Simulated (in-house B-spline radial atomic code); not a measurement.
**Rg⁶⁵⁺: ionisation energy by several methods**

How far do functionals differ on the ionisation energy of Rg⁶⁵⁺? Each run solves Rg⁶⁵⁺ and then the next ion ([Kr] 4d9).

The numbers are computed with in-house B-spline radial atomic code version 1 (scalar-relativistic (X2C), several functionals, spin-polarised, exact exchange averaged over the configuration; spherical all-electron atom at the radial basis limit), except any that are marked as measured or tabulated.

## Step 1: The atom as given

* element: roentgenium (Z = 111)
* charge: +65
* electrons: 46
* configuration: [Kr] 4d10
* nucleus: Fermi, rms radius 6.052 fm

Outer shells as boxes (Hund's rule):

[Kr] 4d10
```
[Kr] core
4d [↑↓][↑↓][↑↓][↑↓][↑↓]
```

Where spins are not typed, each open shell is filled with up spins first.

The configuration is taken from the isoelectronic series, and need not be the lowest at this charge.

## Step 2: LC-ωPBE, a range-separated hybrid

Settings, as recorded:

```ini
Z = 111
electrons = 46.0
configuration = [Kr] 4d10
hamiltonian = x2c
method = lc_wpbe
spin_polarised = True
nucleus = fermi
rms_radius = 6.0522139476378785
mass_number = 282
atomic_mass = 282.169343
speed_of_light = 137.035999084
exact_exchange = averaged over the configuration
```

Launch:

```sh
python run_scf.py task.json out
```

One command runs all members of the session, one after another, from task.json.

Main fields of the result record, rounded:

```text
{
  "status": "converged",
  "scf [iteration, energy, orbital gradient]": [
    [1, -42303.4278698, 14.1],
    [2, -42475.5879437, 1.73],
    [3, -42480.2250458, 0.719],
    [4, -42481.0104101, 0.297],
    [5, -42481.1632504, 0.0524],
    [6, -42481.1686001, 0.000406],
    [7, -42481.1686003, 7.8e-06],
    [8, -42481.1686003, 1.92e-07]
  ],
  "energy [hartree]": {"total": -42481.1686003, "kinetic": 61361.2325631, "nuclear": -111193.414362, "coulomb": 7896.9701703, "exact_exchange": -10.3668030105, "xc": -535.590168828},
  "orbitals [hartree, bohr; up spins, the down spins are equal]": [
    ["name", "occ", "eps", "<r>", "<r^2>", "<1/r>", "r_max"],
    ["1s up", 1.0, -6985.3092, 0.0089281, 0.00012133, 227.58, 0.0042467],
    ["2s up", 1.0, -1523.9523, 0.040632, 0.0020375, 56.865, 0.034633],
    ["2p up", 3.0, -1204.1575, 0.040811, 0.0020711, 32.457, 0.030981],
    ["3s up", 1.0, -506.05297, 0.10768, 0.013451, 19.201, 0.10085],
    ["3p up", 3.0, -419.68829, 0.11554, 0.01562, 12.868, 0.10762],
    ["3d up", 5.0, -360.17072, 0.10786, 0.013548, 11.072, 0.089721],
    ["4s up", 1.0, -228.04208, 0.22108, 0.055365, 8.4431, 0.21772],
    ["4p up", 3.0, -197.42925, 0.24011, 0.065624, 6.2513, 0.23727],
    ["4d up", 5.0, -174.17691, 0.24286, 0.067676, 5.5189, 0.23713]
  ],
  "sum_r [bohr^k]": {"-1": 1099.547, "1": 6.642627, "2": 1.454081},
  "radius_at_0.001 [bohr]": 0.7127,
  "radius_enclosing_fraction [bohr]": {"0.5": 0.1172, "0.9": 0.2933, "0.99": 0.4145},
  "slater [hartree]": {
    "F0(4p up,4p up)": 3.7351,
    "F2(4p up,4p up)": 1.9082,
    "F0(4p up,4p down)": 3.7351,
    "F2(4p up,4p down)": 1.9082,
    "F0(4p up,4d up)": 3.7073,
    "F2(4p up,4d up)": 1.8687,
    "G1(4p up,4d up)": 2.3319,
    "G3(4p up,4d up)": 1.4902,
    "F0(4p up,4d down)": 3.7073,
    "F2(4p up,4d down)": 1.8687,
    "F0(4p down,4p down)": 3.7351,
    "F2(4p down,4p down)": 1.9082,
    "F0(4p down,4d up)": 3.7073,
    "F2(4p down,4d up)": 1.8687,
    "F0(4p down,4d down)": 3.7073,
    "F2(4p down,4d down)": 1.8687,
    "G1(4p down,4d down)": 2.3319,
    "G3(4p down,4d down)": 1.4902,
    "F0(4d up,4d up)": 3.694,
    "F2(4d up,4d up)": 1.8608,
    "F4(4d up,4d up)": 1.2675,
    "F0(4d up,4d down)": 3.694,
    "F2(4d up,4d down)": 1.8608,
    "F4(4d up,4d down)": 1.2675,
    "F0(4d down,4d down)": 3.694,
    "F2(4d down,4d down)": 1.8608,
    "F4(4d down,4d down)": 1.2675
  },
  "ionisation_energy [hartree]": 175.65871
}
```

It took 0.69 s on 1 thread, shared host.

The run also solves the next ion with the same method; the record keeps the difference, ionisation_energy. radius_at_0.001 is where the density falls to 0.001 electrons per bohr³.

Radial density 4πr²n(r) and radial functions P(r) = rR(r):

```csv
r (bohr),4πr²n,4p down,4d down
0.000910,103.8,0.0411,0.0002
0.00130,132.4,0.0643,0.0005
0.00187,162.5,0.1021,0.0011
0.00268,187.9,0.1615,0.0027
0.00384,200.7,0.2540,0.0066
0.00551,193.7,0.3939,0.0160
0.00789,168.9,0.5902,0.0382
0.0113,146.9,0.8351,0.0888
0.0162,160.9,1.0704,0.1988
0.0232,211.2,1.1427,0.4150
0.0333,231.1,0.8048,0.7838
0.0477,189.4,-0.1013,1.2524
0.0684,194.7,-1.2186,1.5221
0.0981,211.2,-1.3992,1.0060
0.141,114.5,0.2167,-0.5722
0.201,105.5,2.1415,-2.1061
0.289,75.05,2.0751,-2.0375
0.414,10.09,0.7202,-0.8057
0.593,0.1568,0.0771,-0.1088
0.850,0.0001279,0.0017,-0.0033
```

On the record's full grid the radial density has clear maxima near r = 0.0038, 0.033, 0.082, 0.24 bohr.

X-ray form factor of the spherical density:

```csv
sinθ/λ (1/Å),f (electrons)
0,46.000
0.1,45.893
0.2,45.574
0.3,45.051
0.4,44.334
0.6,42.381
0.8,39.872
1,36.992
1.4,30.881
1.8,25.323
2.5,18.587
4,12.382
6,7.292
```

## Step 3: r2SCAN0, a global hybrid

Settings: those of step 2 with these lines changed.

```diff
@@ -4,3 +4,3 @@
 hamiltonian = x2c
-method = lc_wpbe
+method = r2scan0
 spin_polarised = True
```

Results of the run:

```text
{
  "status": "converged",
  "iterations": 7,
  "energy [hartree]": {"total": -42476.7613318, "kinetic": 61323.6354942, "nuclear": -111155.594018, "coulomb": 7896.70628653, "exact_exchange": -133.409982633, "xc": -408.099112333},
  "orbitals [hartree, bohr; up spins, the down spins are equal]": [
    ["name", "occ", "eps", "<r>"],
    ["1s up", 1.0, -7000.4499, 0.0089286],
    ["2s up", 1.0, -1530.09, 0.040626],
    ["2p up", 3.0, -1208.9504, 0.040814],
    ["3s up", 1.0, -508.88539, 0.10761],
    ["3p up", 3.0, -421.80938, 0.11545],
    ["3d up", 5.0, -361.6463, 0.1078],
    ["4s up", 1.0, -229.19197, 0.22136],
    ["4p up", 3.0, -198.30382, 0.2401],
    ["4d up", 5.0, -174.55191, 0.24297]
  ],
  "sum_r [bohr^k]": {"-1": 1099.049, "1": 6.642942, "2": 1.454129},
  "ionisation_energy [hartree]": 175.797065
}
```

Run time: 0.37 s. Hardware: 1 thread, shared host.

Meta-GGA runs start from a PBE run whose iterations are not counted.

## Step 4: CAM-B3LYP, a range-separated hybrid

Settings: those of step 3 with these lines changed.

```diff
@@ -4,3 +4,3 @@
 hamiltonian = x2c
-method = r2scan0
+method = camb3lyp
 spin_polarised = True
```

Results of the run:

```text
{
  "status": "converged",
  "iterations": 8,
  "energy [hartree]": {"total": -42481.5271744, "kinetic": 61350.0561188, "nuclear": -111182.620847, "coulomb": 7897.34065409, "exact_exchange": -105.326972755, "xc": -440.976127926},
  "orbitals [hartree, bohr; up spins, the down spins are equal]": [
    ["name", "occ", "eps", "<r>"],
    ["1s up", 1.0, -6994.0642, 0.0089275],
    ["2s up", 1.0, -1527.2139, 0.040629],
    ["2p up", 3.0, -1206.8115, 0.040809],
    ["3s up", 1.0, -507.50669, 0.10767],
    ["3p up", 3.0, -420.84684, 0.11552],
    ["3d up", 5.0, -361.02284, 0.10782],
    ["4s up", 1.0, -228.62411, 0.22114],
    ["4p up", 3.0, -197.86448, 0.2401],
    ["4d up", 5.0, -174.3988, 0.24289]
  ],
  "sum_r [bohr^k]": {"-1": 1099.396, "1": 6.642407, "2": 1.454031},
  "ionisation_energy [hartree]": 175.683579
}
```

It took 0.51 s on 1 thread, shared host.

## Step 5: Results

| method | rung | total energy (hartree) | ΔSCF (eV) | −ε highest (eV) |
| --- | --- | --- | --- | --- |
| r2SCAN0 | global hybrid | -42476.7613 | 4783.68 | 4749.80 (4d up) |
| LC-ωPBE | range-separated hybrid | -42481.1686 | 4779.92 | 4739.60 (4d up) |
| CAM-B3LYP | range-separated hybrid | -42481.5272 | 4780.59 | 4745.63 (4d up) |

For the ionisation energy the methods span 3.76 eV, from LC-ωPBE (4779.92 eV) to r2SCAN0 (4783.68 eV), which is 0.079 % of the mean. No tabulated value is at hand. Relativistic terms that a run leaves out are large in so heavy an atom.

What each method cost (CPU seconds, one thread, shared host; runs marked * also made radial tables):

| method | CPU time |
| --- | --- |
| r2SCAN0 | 0.37 s |
| CAM-B3LYP | 0.51 s |
| LC-ωPBE* | 0.69 s |
